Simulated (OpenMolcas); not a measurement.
# CsF (SMILES [F][Cs]): levels of theory compared

Aim: a comparison of 6 runs (HF/def2-TZVPP, B2PLYP/def2-TZVPP, BLYP/def2-TZVPP, PBE/def2-TZVPP, TPSS/def2-TZVPP, CCSD(T)/def2-TZVPP) of CsF. 

The results are computed with OpenMolcas 26.06.

### Step 1. The structure to begin with

The species is CsF (2 atoms), meant as a singlet with charge 0. SMILES: `[F][Cs]`. Geometry: the measured bond length.

Bond lengths: F1–Cs2 2.345 Å.

### Step 2. Energy and forces at HF/def2-TZVPP (core potential) (run 1)

Contents of run.inp:

```
* CsF Hartree-Fock
&GATEWAY
BasLib=$CurrDir
BasisSet
F.def2-TZVPP....
F1 0.000000 0.000000 0.000000 angstrom
End of Basis
BasisSet
Cs.def2-TZVPP....
Cs2 0.000000 0.000000 2.345351 angstrom
End of Basis
&SEWARD
&SCF
Thresholds=1e-10 1e-07 1e-07 1e-05
PrOrbitals=0
&ALASKA
```

The basis set def2-TZVPP is read from a file made from the Basis Set Exchange's data (not shown).

Command:

```
$ export MOLCAS_MEM=1860
$ pymolcas run.inp > run.log
```

Standard output:

```text
--- Start Module: gateway ---
[...]
--- Stop Module: gateway /rc=_RC_ALL_IS_WELL_ ---
[...]
      Basis functions           67
[...]
--- Start Module: scf ---
[...]
       Convergence after  12 Iterations
[...]
::    Total SCF energy                               -119.3810186600
[...]
      Total spin, S                                     0.0000000000
[...]
      Total electronic charge=   18.000000
      Total            charge=   -0.000000
[...]
      Dipole Moment (debye):
      Origin of the operator (angstrom)=    0.0000    0.0000    2.0520
                   X= -8.2907E-16               Y= -1.4317E-15               Z=  8.2458E+00           Total=  8.2458E+00
      Quadrupole Moment (debye*angstrom):
[...]
--- Stop Module: scf /rc=_RC_ALL_IS_WELL_ ---
[...]
--- Start Module: alaska ---
[...]
 *              Molecular gradients               *
 **************************************************
  Irreducible representation: a
 ------------------------------------------------------------------------------------------
                              X                       Y                       Z
 ------------------------------------------------------------------------------------------
  F1                1.43787403533167E-19    5.26233978042554E-16    1.06414909040184E-02
  CS2              -1.43787403532964E-19   -5.26233978042554E-16   -1.06414909040158E-02
 ------------------------------------------------------------------------------------------
--- Stop Module: alaska /rc=_RC_ALL_IS_WELL_ ---
[...]
```

It took 4.2 s on 1 thread of Intel Xeon Platinum 8259CL at 2.50GHz (Skylake/Cascade Lake), shared host; peak memory 0.41 GiB.

### Step 3. The energy at B2PLYP/def2-TZVPP (core potential) (run 2)

Contents of run.input:

```
>>> EXPORT MOLCAS_PRINT=2
&GATEWAY
BasLib=$CurrDir
BasisSet
F.def2-TZVPP....
F1 0.000000 0.000000 0.000000 angstrom
End of Basis
BasisSet
Cs.def2-TZVPP....
Cs2 0.000000 0.000000 2.345351 angstrom
End of Basis
&SEWARD
GridInput
Grid=UltraFine
End of Grid
&SCF
KSDFT=B2PLYP_SCF
Thresholds=1e-10 1e-07 1e-07 1e-05
PrOrbitals=1 1
&MBPT2
Frozen=1
```

The basis set def2-TZVPP is read from a file made from the Basis Set Exchange's data (not shown).

Command:

```
$ export MOLCAS_MEM=1860
$ pymolcas run.input > run.log
```

Standard output:

```text
--- Start Module: gateway ---
[...]
--- Stop Module: gateway /rc=_RC_ALL_IS_WELL_ ---
[...]
      Basis functions           67
[...]
--- Start Module: scf ---
[...]
       Convergence after  13 Iterations
[...]
::    Total KS-DFT energy                            -119.8422913878
[...]
      Total spin, S                                     0.0000000000
[...]
      Total electronic charge=   18.000000
      Total            charge=   -0.000000
[...]
      Dipole Moment (debye):
      Origin of the operator (angstrom)=    0.0000    0.0000    2.0520
                   X= -8.1814E-16               Y= -1.3300E-15               Z=  7.9347E+00           Total=  7.9347E+00
      Quadrupole Moment (debye*angstrom):
[...]
--- Stop Module: scf /rc=_RC_ALL_IS_WELL_ ---
[...]
--- Start Module: mbpt2 ---
[...]
 ###    WARNING: MP2 implementation intended for RHF references only         ###
 ###############################################################################
MBPT2 WARNING: Reference function according to RunFile:KS-DFT
I'll assume you know what you're doing and continue
WARNING!
Default frozen orbitals as non valence orbitals is overwritten by user input.
Default values:   1
[...]
       Reference weight ( Cref**2 )         =        0.85488
::    Total MBPT2 energy                             -120.3344244017
[...]
      Total MBPT2 calculations                           0.09      0.10
--- Stop Module: mbpt2 /rc=_RC_ALL_IS_WELL_ ---
[...]
```

Wall time 7.8 s (1 thread of Intel Xeon Platinum 8259CL at 2.50GHz (Skylake/Cascade Lake), shared host); peak memory 0.41 GiB.

Runs 3 to 5 aren't shown in full; the table further down has their settings and results.

### Step 4. The energy at CCSD(T)/def2-TZVPP (core potential) (run 6)

Contents of job.input:

```
&gateway
 baslib
 $CurrDir
 coord
 2
 angstrom
 F        0.000000       0.000000       0.000000
 Cs       0.000000       0.000000       2.345351
 basis
 def2-TZVPP
 group
 NoSym

&seward

&scf
 thresholds
 1e-10 1e-07 1e-07 1e-05
 prorbitals
 0

&rasscf
 fileorb
 $Project.ScfOrb
 spin
 1
 nactel
 0 0 0
 inactive
 9
 ras2
 0
 outorbitals
 Canonical
 orblisting
 NoCore

&motra
 jobiph
 frozen
 1

&ccsdt
 cct
 triples
 2
 iterations
 80
 accuracy
 1e-08
 extrapolation
 5 4
```

The basis set def2-TZVPP is read from a file made from the Basis Set Exchange's data (not shown).

Command:

```
$ export MOLCAS_MEM=1860
$ pymolcas job.input > job.log
```

Standard output:

```text
--- Start Module: gateway ---
[...]
--- Stop Module: gateway /rc=_RC_ALL_IS_WELL_ ---
[...]
      Basis functions           67
[...]
       Convergence after  12 Iterations
[...]
::    Total SCF energy                               -119.3810186600
[...]
      Total spin, S                                     0.0000000000
[...]
      Number of active orbitals                  0
[...]
      Spin quantum number                      0.0
[...]
      Active orbitals                            0
[...]
      Number of CSFs                             1
[...]
      Number of root(s) required                 1
[...]
      Convergence after  4 iterations
[...]
      Natural orbitals and occupation numbers for root  1
      ************************************************************************************************************************
      *                                                    Final results                                                     *
      ************************************************************************************************************************
[...]
::    RASSCF root number  1 Total energy:   -119.38101866
[...]
      Total electronic charge=   18.000000
      Total            charge=   -0.000000
[...]
      Dipole Moment (debye):
      Origin of the operator (angstrom)=    0.0000    0.0000    2.0520
                   X= -8.2907E-16               Y= -1.4317E-15               Z=  8.2458E+00           Total=  8.2458E+00
      Quadrupole Moment (debye*angstrom):
[...]
--- Start Module: motra ---
[...]
      *** WARNING: Default frozen orbitals is overwritten by user input.
      *** Default values:   1
[...]
--- Stop Module: motra /rc=_RC_ALL_IS_WELL_ ---
--- Start Module: ccsdt ---
[...]
      Convergence after                    18  Iterations
      Total energy (diff) :    -119.80268927      -0.00000001
[...]
 METHOD                       : CCSD+T(CCSD)+<T3(1)WT1> = CCSD(T)
[...]
       CCSD     =      -119.8026892703590
[...]
--- Stop Module: ccsdt /rc=_RC_ALL_IS_WELL_ ---
[...]
```

It took 17 s on 1 thread of Intel Xeon Platinum 8259CL at 2.50GHz (Skylake/Cascade Lake), shared host; peak memory 0.41 GiB.

### Step 5. The series

| run | level | task | frozen core orbitals | energy (Eh) | dipole moment (D) of the reference | HOMO energy (eV) | LUMO energy (eV) | wall time |
| --- | --- | --- | --- | --- | --- | --- | --- | --- |
| 1 | HF/def2-TZVPP (core potential) | gradient | – | -119.381019 | 8.25 | -11.00 | 0.04 | 4.2 s |
| 2 | B2PLYP/def2-TZVPP (core potential) | energy | 1 | -119.975167 | 7.93 | -8.16 | -0.50 | 7.8 s |
| 3 | BLYP/def2-TZVPP (core potential) | gradient | – | -120.061029 | 7.27 | -4.75 | -1.31 | 9.9 s |
| 4 | PBE/def2-TZVPP (core potential) | gradient | – | -120.012122 | 7.23 | -4.83 | -1.26 | 9.6 s |
| 5 | TPSS/def2-TZVPP (core potential) | gradient | – | -120.111688 | 7.36 | -4.86 | -1.14 | 14 s |
| 6 | CCSD(T)/def2-TZVPP (core potential) | energy | 1 | -119.814448 | 8.25 | -11.00 | 0.04 | 17 s |

### Step 6. What came out

```
                                         quantity          value
                              run 6: total energy  -119.81445 Eh
        run 6: dipole moment (mean-field density)         8.25 D
       run 6: HOMO energy (Hartree–Fock orbitals)      -11.00 eV
       run 6: LUMO energy (Hartree–Fock orbitals)        0.04 eV
     run 6: HOMO–LUMO gap (Hartree–Fock orbitals)       11.04 eV
run 6: correlation energy (1 core orbital frozen)     -433.4 mEh
                            run 6: (T) correction     -11.76 mEh
```

Over runs 1, 2, 3, 4, 5 the dipole moment (its size) runs from 7.23 D (PBE/def2-TZVPP) to 8.25 D (HF/def2-TZVPP). Over runs 1, 2, 3, 4, 5 the HOMO–LUMO gap runs from 3.44 eV (BLYP/def2-TZVPP) to 11.04 eV (HF/def2-TZVPP). Exact exchange widens orbital gaps. For B2PLYP the log adds the whole second-order term; the table takes 0.27 of it, as the functional is defined. Totals of different functionals can't be ranked against each other. All runs together took 62 s, the longest 17 s.
